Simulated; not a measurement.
# Ge4Pd: one candidate of a structure search, part 3 of 3

Where does this trial cell of Ge4Pd go when cell and atoms are let free?

DFT PBE, scalar-relativistic, plane waves, PAW.

**4. Spin check on a coarse mesh**

The input, input.yaml:

```yaml
crystal:
  lattice:
    - [5.5733343352, 0.0, 0.0]
    - [-2.7866671676, 4.8266491181, 0.0]
    - [0.0, 0.0, 4.7367897688]
  atoms:
    - { symbol: Ge, position: [0.5, 0.0, 0.0] }
    - { symbol: Ge, position: [0.0, 0.5, 0.0] }
    - { symbol: Ge, position: [0.5, 0.5, 0.0] }
    - { symbol: Ge, position: [0.0, 0.0, 0.5] }
    - { symbol: Pd, position: [0.0, 0.0, 0.0], spin: 1.0 }
basis:
  ecutwfc: 420
kpoints:
  mp_grid: { grid: [6, 6, 4] }
hamiltonian:
  xc: pbe
scf:
  occupations: { method: gaussian, width: 0.1 }
  lower_state_search: "off"
output:
  forces: true
  stress: true
  eigenvalues: true
  populations: true
magnetization:
  spin_polarized: true
```

On the command line:

```console
$ dft run input.yaml --threads 1 --pin off --max-ram 2560MiB --backend cpu --events-out ev --progress --plain --runs-dir out
```

Standard output, shortened:

```text
[...]
SCF converged after 16 iterations
Magnetization: 0.0000 μB (37.0000 up, 37.0000 down)
Absolute magnetization: 0.0000 μB (∫|ρ↑−ρ↓|, with the PAW one-centre terms)
Spin contamination: 0.0000 ħ² per cell (⟨S²⟩ above its minimum at these occupations)
[...]
       -0.000000       0.001959      -0.000000
       -0.000000      -0.000000       0.070305
  P = ⅓ Tr σ = 0.0247 GPa (0.247 kbar)
--- Band table (eV; the first three rows and the last of 42) ---
[...]
--- Löwdin populations: 5 sites ---
  site symbol       q [e]    m [muB]
     0     Ge     14.1054    -0.0000
     1     Ge     14.1054    -0.0000
     2     Ge     14.1054    -0.0000
     3     Ge     14.2363     0.0000
     4     Pd     17.2162     0.0000
  spilling = 0.003126 (of n_electrons = 74.000000)
```

Wall time 31 s (1 thread of Intel Xeon at 2.70GHz, shared host); peak memory 0.52 GiB.

By site:

```tsv
atom	Löwdin electrons
Ge1	14.11
Ge2	14.11
Ge3	14.11
Ge4	14.24
Pd5	17.22
```

The Löwdin counts miss 0.23 of the 74 electrons, which the atomic orbitals do not span, so they are no charges.

The same cell is solved with trial moments on Pd. The largest site moment that stays is 0.00 μB and the cell's total 0.00 μB. The workflow keeps spin only above 0.25 μB on a site, so the next run goes without spin.

**5. Full relaxation**

The end of the coarse run is made exact in the group found at a tolerance of 0.06 Å and reduced to its primitive cell.

The input, input.yaml:

```yaml
crystal:
  lattice:
    - [5.5733343352, 0.0, 0.0]
    - [-2.7866671676, 4.8266491181, 0.0]
    - [0.0, 0.0, 4.7367897688]
  atoms:
    - { symbol: Ge, position: [0.5, 0.0, 0.0] }
    - { symbol: Ge, position: [0.0, 0.5, 0.0] }
    - { symbol: Ge, position: [0.5, 0.5, 0.0] }
    - { symbol: Ge, position: [0.0, 0.0, 0.5] }
    - { symbol: Pd, position: [0.0, 0.0, 0.0] }
basis:
  ecutwfc: 420
kpoints:
  mp_grid: { grid: [12, 12, 8] }
hamiltonian:
  xc: pbe
scf:
  occupations: { method: gaussian, width: 0.1 }
output:
  forces: true
  stress: true
  eigenvalues: true
relax:
  adjacent_minimum: "off"
  f_tol: 0.01
  max_steps: 80
  cell: { stress_tol: 0.05 }
```

On the command line:

```console
$ dft run input.yaml --threads 1 --pin off --max-ram 2560MiB --backend cpu --events-out ev --progress --plain --runs-dir out
```

Standard output:

```text
Warning: RAYON_NUM_THREADS=1 ignored (pool sized by the plan → 1); use --threads N
[... 9 set-up lines as earlier in the session ...]
Crystal: 5 atoms, lattice volume = 127.422 Å³
Basis set: ecut = 420 eV, 2487 PW (Γ), exchange–correlation on 80×80×64 points (8 copies of the dense FFT grid, shifted against one another)
Bands: 45, of which v1, the nominal top of the filled ones, is band 37 counted from 1 (36 counted from 0)
[... 1 set-up line as earlier in the session ...]
Space group: P6/mmm (ITA 191), of the structure as read, at distance tolerance 5.0e-5 Å
k-points: 95 of 1152
[... 8 set-up lines as earlier in the session ...]
SCF iter   1: F=—  HF=-24150.494186 eV  |F-HF|=—  |Δ(HF+E_count)|=         —  Δρ=2.81e-3  dr2=1.88e-2  ethr=1.77e-3  ⟨swp⟩=6.0  Hψ=15319  notcnv=0
preconditioner: auto → LDOS  [metal: Δε(μ)=0.003 eV  Ē_g=19.559 eV  σ=0.100 eV  W_gap=0.02  n_scr=26 (ndim 8)  ℏωp=26.7 eV  f_vac=0.124  D(μ)=3.35/eV (n_scr^D=20)  β→1.0]
SCF iter   2: F=—  HF=-24150.494639 eV  |F-HF|=—  |Δ(HF+E_count)|=   4.53e-4  Δρ=5.73e-4  dr2=5.56e-4  ethr=2.54e-5  ⟨swp⟩=2.0  Hψ=6376  notcnv=0  defer=74
SCF iter   3: F=—  HF=-24150.494925 eV  |F-HF|=—  |Δ(HF+E_count)|=   2.86e-4  Δρ=2.25e-4  dr2=9.20e-5  ethr=7.51e-7  ⟨swp⟩=2.0  Hψ=7256  notcnv=0  defer=74
SCF iter   4: F=—  HF=-24150.494982 eV  |F-HF|=—  |Δ(HF+E_count)|=   5.70e-5  Δρ=1.85e-4  dr2=3.49e-5  ethr=1.24e-7  ⟨swp⟩=2.0  Hψ=7251  notcnv=0  defer=74
SCF iter   5: F=—  HF=-24150.494963 eV  |F-HF|=—  |Δ(HF+E_count)|=   1.86e-5  Δρ=7.29e-5  dr2=6.36e-6  ethr=4.72e-8  ⟨swp⟩=2.0  Hψ=7140  notcnv=0  defer=74
SCF iter   6: F=—  HF=-24150.494962 eV  |F-HF|=—  |Δ(HF+E_count)|=   1.10e-6  Δρ=1.83e-5  dr2=4.12e-7  ethr=8.59e-9  ⟨swp⟩=2.0  Hψ=7543  notcnv=0  defer=74
SCF iter   7: F=-24150.494962 eV  HF=-24150.494962 eV  |F-HF|=2.68e-9  |Δ(HF+E_count)|=   2.63e-7  Δρ=2.83e-6  dr2=8.90e-9  ethr=1.35e-10  ⟨swp⟩=8.5  Hψ=17209  notcnv=0
SCF 1 converged in 7 iterations: F = -24150.494962 eV  dr2 = 8.90e-9
relax step   1: F+E_penalty+E_count = -24150.49496194 eV  Δ(F+E_penalty+E_count) = +0.000e0 eV  max|allowed force component| = 1.301e-28 eV/Å  Δτ_max = 0.0000 Å  P = +0.106 GPa  Ω = 127.422 Å³  (7 SCF iters, dr2 threshold 1.00e-7 eV, accepted)
Crystal: 5 atoms, lattice volume = 127.521 Å³
Basis set: ecut = 420 eV, 2475 PW (Γ), exchange–correlation on 80×80×64 points (8 copies of the dense FFT grid, shifted against one another)
[... 2 set-up lines as earlier in the session ...]
iter 1 solved again at ethr=2.58e-7 eV; its pass at ethr=3.10e-3 eV (dr2=1.91e-4 eV) is discarded
SCF iter   1: F=—  HF=-24150.496357 eV  |F-HF|=—  |Δ(HF+E_count)|=         —  Δρ=3.08e-4  dr2=1.71e-4  ethr=2.58e-7  ⟨swp⟩=3.0  Hψ=18953  notcnv=0
preconditioner: auto → LDOS  [metal: Δε(μ)=0.004 eV  Ē_g=19.560 eV  σ=0.100 eV  W_gap=0.02  n_scr=26 (ndim 8)  ℏωp=26.7 eV  f_vac=0.120  D(μ)=3.31/eV (n_scr^D=20)  β→1.0]
SCF iter   2: F=—  HF=-24150.496354 eV  |F-HF|=—  |Δ(HF+E_count)|=   2.86e-6  Δρ=9.03e-5  dr2=9.38e-6  ethr=2.31e-7  ⟨swp⟩=2.0  Hψ=7620  notcnv=0
SCF iter   3: F=—  HF=-24150.496354 eV  |F-HF|=—  |Δ(HF+E_count)|=   6.48e-7  Δρ=5.64e-5  dr2=3.52e-6  ethr=1.27e-8  ⟨swp⟩=2.0  Hψ=7805  notcnv=0
SCF iter   4: F=-24150.496353 eV  HF=-24150.496353 eV  |F-HF|=8.07e-8  |Δ(HF+E_count)|=   8.59e-7  Δρ=8.35e-6  dr2=1.01e-7  ethr=6.76e-10  ⟨swp⟩=3.2  Hψ=16825  notcnv=0
SCF 2 converged in 4 iterations: F = -24150.496353 eV  dr2 = 1.01e-7
relax step   2: F+E_penalty+E_count = -24150.49635275 eV  Δ(F+E_penalty+E_count) = -1.391e-3 eV  max|allowed force component| = 5.867e-30 eV/Å  Δτ_max = 0.0000 Å  P = +0.068 GPa  Ω = 127.521 Å³  energy of the carried Pulay correction = -2.692e-5 eV  (4 SCF iters, dr2 threshold 5.00e-7 eV, accepted)
Crystal: 5 atoms, lattice volume = 127.764 Å³
Basis set: ecut = 420 eV, 2499 PW (Γ), exchange–correlation on 80×80×64 points (8 copies of the dense FFT grid, shifted against one another)
iter 1 solved again at ethr=1.77e-7 eV; its pass at ethr=3.10e-3 eV (dr2=1.31e-4 eV) is discarded
SCF iter   1: F=—  HF=-24150.496552 eV  |F-HF|=—  |Δ(HF+E_count)|=         —  Δρ=2.87e-4  dr2=1.51e-4  ethr=1.77e-7  ⟨swp⟩=2.4  Hψ=18028  notcnv=0
preconditioner: auto → LDOS  [metal: Δε(μ)=0.010 eV  Ē_g=19.555 eV  σ=0.100 eV  W_gap=0.05  n_scr=26 (ndim 8)  ℏωp=26.7 eV  f_vac=0.121  D(μ)=3.31/eV (n_scr^D=20)  β→1.0]
SCF iter   2: F=—  HF=-24150.496552 eV  |F-HF|=—  |Δ(HF+E_count)|=   3.49e-8  Δρ=1.04e-4  dr2=1.09e-5  ethr=1.77e-7  ⟨swp⟩=2.0  Hψ=6448  notcnv=0
SCF iter   3: F=—  HF=-24150.496550 eV  |F-HF|=—  |Δ(HF+E_count)|=   1.40e-6  Δρ=5.76e-5  dr2=4.31e-6  ethr=1.47e-8  ⟨swp⟩=2.0  Hψ=7801  notcnv=0
SCF iter   4: F=—  HF=-24150.496550 eV  |F-HF|=—  |Δ(HF+E_count)|=   7.37e-7  Δρ=2.20e-5  dr2=6.50e-7  ethr=5.82e-9  ⟨swp⟩=2.0  Hψ=4758  notcnv=0
SCF iter   5: F=-24150.496550 eV  HF=-24150.496550 eV  |F-HF|=2.95e-8  |Δ(HF+E_count)|=   1.09e-7  Δρ=4.53e-6  dr2=3.07e-8  ethr=2.23e-10  ⟨swp⟩=4.3  Hψ=13126  notcnv=0
SCF 3 converged in 5 iterations: F = -24150.496550 eV  dr2 = 3.07e-8
relax step   3: F+E_penalty+E_count = -24150.49654950 eV  Δ(F+E_penalty+E_count) = -1.968e-4 eV  max|allowed force component| = 1.062e-29 eV/Å  Δτ_max = 0.0000 Å  P = -0.031 GPa  Ω = 127.764 Å³  energy of the carried Pulay correction = -7.438e-5 eV  (5 SCF iters, dr2 threshold 1.65e-7 eV, accepted)
[... 1 set-up line as earlier in the session ...]
iter 1 solved again at ethr=7.29e-8 eV; its pass at ethr=3.10e-3 eV (dr2=5.40e-5 eV) is discarded
SCF iter   1: F=—  HF=-24150.490649 eV  |F-HF|=—  |Δ(HF+E_count)|=         —  Δρ=4.12e-4  dr2=8.51e-6  ethr=7.29e-8  ⟨swp⟩=3.6  Hψ=25260  notcnv=0
preconditioner: auto → LDOS  [metal: Δε(μ)=0.010 eV  Ē_g=19.556 eV  σ=0.100 eV  W_gap=0.06  n_scr=26 (ndim 8)  ℏωp=26.7 eV  f_vac=0.121  D(μ)=3.32/eV (n_scr^D=20)  β→1.0]
SCF iter   2: F=—  HF=-24150.496622 eV  |F-HF|=—  |Δ(HF+E_count)|=   5.97e-3  Δρ=2.10e-5  dr2=2.06e-6  ethr=1.15e-8  ⟨swp⟩=2.9  Hψ=5731  notcnv=0
SCF iter   3: F=—  HF=-24150.496619 eV  |F-HF|=—  |Δ(HF+E_count)|=   2.43e-6  Δρ=1.23e-5  dr2=3.76e-7  ethr=2.78e-9  ⟨swp⟩=2.0  Hψ=5508  notcnv=0
SCF iter   4: F=—  HF=-24150.496622 eV  |F-HF|=—  |Δ(HF+E_count)|=   2.16e-6  Δρ=6.86e-6  dr2=6.95e-8  ethr=5.07e-10  ⟨swp⟩=2.0  Hψ=7415  notcnv=0
SCF iter   5: F=—  HF=-24150.496621 eV  |F-HF|=—  |Δ(HF+E_count)|=   3.92e-8  Δρ=1.70e-6  dr2=3.02e-9  ethr=9.39e-11  ⟨swp⟩=2.0  Hψ=7430  notcnv=0
SCF iter   6: F=—  HF=-24150.496621 eV  |F-HF|=—  |Δ(HF+E_count)|=   2.28e-8  Δρ=3.93e-7  dr2=2.59e-10  ethr=4.08e-12  ⟨swp⟩=2.0  Hψ=7438  notcnv=0
SCF iter   7: F=-24150.496621 eV  HF=-24150.496621 eV  |F-HF|=2.91e-11  |Δ(HF+E_count)|=  2.26e-10  Δρ=1.99e-7  dr2=3.99e-11  ethr=1.00e-12  ⟨swp⟩=5.0  Hψ=13372  notcnv=0
SCF 4 converged in 7 iterations: F = -24150.496621 eV  dr2 = 3.99e-11
relax step   4: F+E_penalty+E_count = -24150.49662150 eV  Δ(F+E_penalty+E_count) = -7.200e-5 eV  max|allowed force component| = 9.677e-30 eV/Å  Δτ_max = 0.0000 Å  P = -0.031 GPa  Ω = 127.764 Å³  stress off target by 3.74e-2 GPa  SCF on the basis re-selected at this cell (its energy is not comparable with the rows above)  (7 SCF iters)
basis re-selected at this cell: Δ(F+E_penalty+E_count) = -7.200e-5 eV, ΔP = -0.000 GPa vs the last step (what re-selecting the basis moved, of the pressure what is left beyond the Pulay correction that the steps carried, after the strain that the cell walked since its last selection, with what the two solves' SCF thresholds leave and, on support functions, any second-order correction that the steps lacked; it is no measure of the basis error at this ecutwfc). This SCF's stress stands 3.74e-2 GPa from its target on what of the cell is left free (relax.cell.stress_tol is 5.00e-2 GPa) and its largest allowed force component is 9.68e-30 eV/Å (relax.f_tol is 1.00e-2 eV/Å): within both
SCF converged after 7 iterations
Free energy (F): -24150.496621 eV
Harris-Foulkes:  -24150.496621 eV  (|F-HF|=2.91e-11)
Internal energy: -24150.480051 eV  (E = F + TS)
E sigma→0 (E₀):  -24150.488336 eV
Entropy (-TS):   -0.016570 eV (-3.314 meV/atom)
Fermi energy:    7.817818 eV
--- Per-component energies (eV) ---
  E_band       = -1012.028791
  E_kinetic    = 950.899874
  E_local      = -13872.019732  (includes V_loc(G=0)·N_el)
  E_nonlocal   = 1876.094037
  E_hartree    = 6025.396506
  E_xc         = -467.772299
  E_vxc        = -465.050285  (∫ρ·V_xc dr)
  E_paw        = -11814.277394  (= ΣΔE_a)
  E_vpaw       = -1552.747618  (= ΣTr[D̂ρ^β])
  E_aug_tail   = 0.001429  (compensation charges beyond the density's cutoff)
  E_ewald      = -6848.802472
  E_smearing   = -0.016570  (= −TS)
  E_closure    = 0.000000  (closes the sum)
  Σ components = -24150.496621   (vs F -24150.496621, Δ=0.00e0)
--- Forces (eV/Å), atoms counted from 1 ---
  atom   1  Ge     0.00000000     0.00000000     0.00000000
  atom   2  Ge     0.00000000     0.00000000     0.00000000
  atom   3  Ge    -0.00000000     0.00000000     0.00000000
  atom   4  Ge     0.00000000    -0.00000000     0.00000000
  atom   5  Pd    -0.00000000    -0.00000000     0.00000000
  max |Σ_I F_I| component: 4.21e-30 eV/Å
--- Stress (GPa, compression-positive) ---
       -0.037414      -0.000000      -0.000000
        0.000000      -0.037414      -0.000000
       -0.000000      -0.000000      -0.018748
  P = ⅓ Tr σ = -0.0312 GPa (-0.312 kbar)
--- Band table (eV; the first three rows and the last of 95) ---
  k-point 0: bands = ["-77.2869", "-43.2358", "-42.9432", "-42.9432", "-17.3651", "-17.3651", "-17.2849", "-17.2675", "-17.2675", "-17.0800", "-17.0492", "-17.0492", "-17.0230", "-16.9982", "-16.9906", "-16.9906", "-16.9509", "-16.9494", "-16.9494", "-16.9442", "-16.9442", "-16.8991", "-16.8991", "-16.8462", "-3.5905", "-0.8593", "1.1824", "1.1824", "3.3661", "4.2695", "4.2695", "4.3570", "4.3570", "5.0958", "5.5843", "5.6101", "5.6101", "9.0579", "9.4104", "9.4104", "9.8140", "10.1903", "10.1903", "12.8576", "13.8392"]
  k-point 1: bands = ["-77.2869", "-43.2361", "-42.9432", "-42.9432", "-17.3650", "-17.3650", "-17.2814", "-17.2671", "-17.2671", "-17.0800", "-17.0492", "-17.0492", "-17.0231", "-16.9982", "-16.9907", "-16.9907", "-16.9509", "-16.9494", "-16.9494", "-16.9442", "-16.9442", "-16.8991", "-16.8991", "-16.8462", "-3.5437", "-0.8232", "1.1962", "1.1962", "3.3807", "4.0988", "4.0988", "4.4382", "4.5395", "4.5395", "5.6152", "5.6152", "5.9235", "8.5266", "9.3466", "9.3466", "9.9576", "9.9576", "10.4057", "13.6213", "13.8528"]
  k-point 2: bands = ["-77.2869", "-43.2369", "-42.9432", "-42.9432", "-17.3650", "-17.3650", "-17.2730", "-17.2662", "-17.2662", "-17.0799", "-17.0491", "-17.0491", "-17.0231", "-16.9981", "-16.9910", "-16.9910", "-16.9509", "-16.9493", "-16.9493", "-16.9443", "-16.9443", "-16.8991", "-16.8991", "-16.8462", "-3.4247", "-0.7275", "1.2302", "1.2302", "3.4165", "3.5535", "3.9271", "3.9271", "4.7425", "4.7425", "5.6284", "5.6284", "6.0647", "7.7763", "9.1913", "9.1913", "9.4888", "9.4888", "11.7592", "13.1168", "13.8860"]
  k-point 94: bands = ["-77.2869", "-43.2381", "-42.9434", "-42.9434", "-17.3650", "-17.3650", "-17.2649", "-17.2649", "-17.2610", "-17.0190", "-17.0190", "-17.0130", "-16.9926", "-16.9926", "-16.9809", "-16.9702", "-16.9682", "-16.9682", "-16.9623", "-16.9623", "-16.9547", "-16.9217", "-16.9217", "-16.9123", "-1.5749", "-1.5749", "-0.3595", "0.2848", "2.6410", "3.3828", "3.3828", "3.8621", "3.8621", "5.6516", "6.5481", "6.5481", "7.5047", "7.5047", "9.2777", "10.4168", "10.4168", "11.9740", "11.9740", "12.1984", "12.7442"]
--- Relaxed structure (3 steps of the walk, 3 accepted, 1 SCFs on fresh bases) ---
  F+E_penalty+E_count = -24150.49662150 eV   max|allowed force component| = 9.677e-30 eV/Å   (the final SCF, on the basis selected at the relaxed cell)
  cell:  # Å, volume = 127.7642 Å³
    - [5.564228473186825, -1.1376429988572685e-33, -4.97718812000055e-34]
    - [-2.7821142365934124, 4.8187632102404905, -6.132148642668898e-34]
    - [-4.230123718799926e-34, -8.460247437599852e-34, 4.765063020763186]
  atoms:
    - { symbol: Ge, position: [0.5, 5.4865261773656236e-36, 0.0] }
    - { symbol: Ge, position: [-2.7755575615628914e-17, 0.49999999999999994, 0.0] }
    - { symbol: Ge, position: [0.5, 0.49999999999999994, 2.1382117680737565e-50] }
    - { symbol: Ge, position: [5.585981240136319e-35, -1.1638085830775474e-36, 0.5] }
    - { symbol: Pd, position: [5.057578354684969e-35, 1.1305569092753389e-35, 0.0] }
```

Run time: 2.2 min. Hardware: 1 thread of Intel Xeon at 2.70GHz, shared host; peak memory 0.69 GiB.

Step by step:

| step | E - E(step 1) (eV/cell) | largest force component (eV/Å) | pressure (GPa) | volume (Å³) |
| --- | --- | --- | --- | --- |
| 1 | 0.0000 | 0.0000 | 0.11 | 127.42 |
| 2 | -0.0014 | 0.0000 | 0.07 | 127.52 |
| 3 | -0.0016 | 0.0000 | -0.03 | 127.76 |
| 4 | -0.0017 | 0.0000 | -0.03 | 127.76 |

Step 1 is the start. Step 4 repeats the geometry before it on a plane-wave basis chosen anew for that cell, so its energy need not be comparable with the rows above.

|  | before | after | change |
| --- | --- | --- | --- |
| a (Å) | 5.573 | 5.564 | -0.2 % |
| b (Å) | 5.573 | 5.564 | -0.2 % |
| c (Å) | 4.737 | 4.765 | +0.6 % |
| volume (Å³/atom) | 25.48 | 25.55 | +0.3 % |
| shortest distance (Å) | 2.368 | 2.383 | +0.6 % |
| space group (0.01 Å) | P6/mmm | P6/mmm | same |

Forces and stress were held to the start's 24 operations: a distortion of lower symmetry was not tested.

**6. A run with other settings**

The input, input.yaml:

```yaml
crystal:
  lattice:
    - [5.5642284732, 0.0, 0.0]
    - [-2.7821142366, 4.8187632102, 0.0]
    - [0.0, 0.0, 4.7650630208]
  atoms:
    - { symbol: Ge, position: [0.5, 0.0, 0.0] }
    - { symbol: Ge, position: [0.0, 0.5, 0.0] }
    - { symbol: Ge, position: [0.5, 0.5, 0.0] }
    - { symbol: Ge, position: [0.0, 0.0, 0.5] }
    - { symbol: Pd, position: [0.0, 0.0, 0.0] }
basis:
  ecutwfc: 420
kpoints:
  mp_grid: { grid: [1, 1, 1] }
hamiltonian:
  xc: pbe
scf:
  occupations: { method: gaussian, width: 0.1 }
  max_iter: 50
output:
  forces: true
  eigenvalues: true
  stress: true
```

On the command line:

```console
$ dft run input.yaml --threads 1 --pin off --max-ram 2560MiB --backend cpu --events-out ev --progress --plain --runs-dir out
```

Standard output, shortened:

```text
Warning: RAYON_NUM_THREADS=1 ignored (pool sized by the plan → 1); use --threads N
[...]
[... 4 set-up lines as earlier in the session ...]
[...]
Crystal: 5 atoms, lattice volume = 127.764 Å³
[...]
  atom   1  Ge     0.00000000     0.00000000     0.00000000
  atom   2  Ge    -0.00000000    -0.00000000     0.00000000
  atom   3  Ge    -0.00000000     0.00000000     0.00000000
  atom   4  Ge    -0.00000000     0.00000000     0.00000000
  atom   5  Pd    -0.00000000    -0.00000000     0.00000000
[...]
--- Stress (GPa, compression-positive) ---
        5.213953       0.000000       0.000000
       -0.000000       5.213953       0.000000
        0.000000       0.000000      -0.612432
  P = ⅓ Tr σ = 3.2718 GPa (32.718 kbar)
--- Band table (eV) ---
[...]
```

Wall time 2.3 s (1 thread of Intel Xeon at 2.70GHz, shared host); peak memory 0.33 GiB.

**7. A look at that input**

This run ends as converged. Convergence says nothing about whether the input makes sense.

In the input, kpoints.mp_grid.grid is [1, 1, 1]. The zone is sampled at a single point, which suits only large cells or molecules.

To undo it: set kpoints.mp_grid.grid to [12, 12, 8].

```tsv
run	ending	energy change	pressure (GPa)	gap (eV)	force (eV/Å)	cycles	time
step 5	converged	0	0.0	0.00	0.00	-	2.2 min
altered	converged	-188.2 meV/atom	3.3	1.34	0.00	10	2.3 s
```

Changing the k-point mesh moves the energy by -188.2 meV/atom, and the pressure goes from 0.0 to 3.3 GPa and a gap of 1.34 eV opens on the mesh. Sampling errors of the energy have no fixed sign. A gap read on a mesh depends on which points the mesh holds, and a coarse mesh shifts the density too.

**8. Summary of results**

This closing draws on all 3 parts. Changes of volume or cell count from the first structure of part 1.

| quantity | value |
| --- | --- |
| symmetry at the end (tolerance 0.05 Å) | space group P6/mmm (No. 191) |
| conventional cell | a = 5.564 Å, b = 5.564 Å, c = 4.765 Å, α = 90.00°, β = 90.00°, γ = 120.00° |
| volume | 25.55 Å³/atom |
| energy over the elements | +0.46 eV/atom |
| gap on the mesh | none (metal) |

The space group P6/mmm (No. 191) is kept, and the volume per atom grows by 22.8 % from the first guess. With a positive formation energy it can't be a ground state. No finished test with a distortion of lower symmetry is shown, so the end may be a saddle point. Other magnetic orders were not searched.
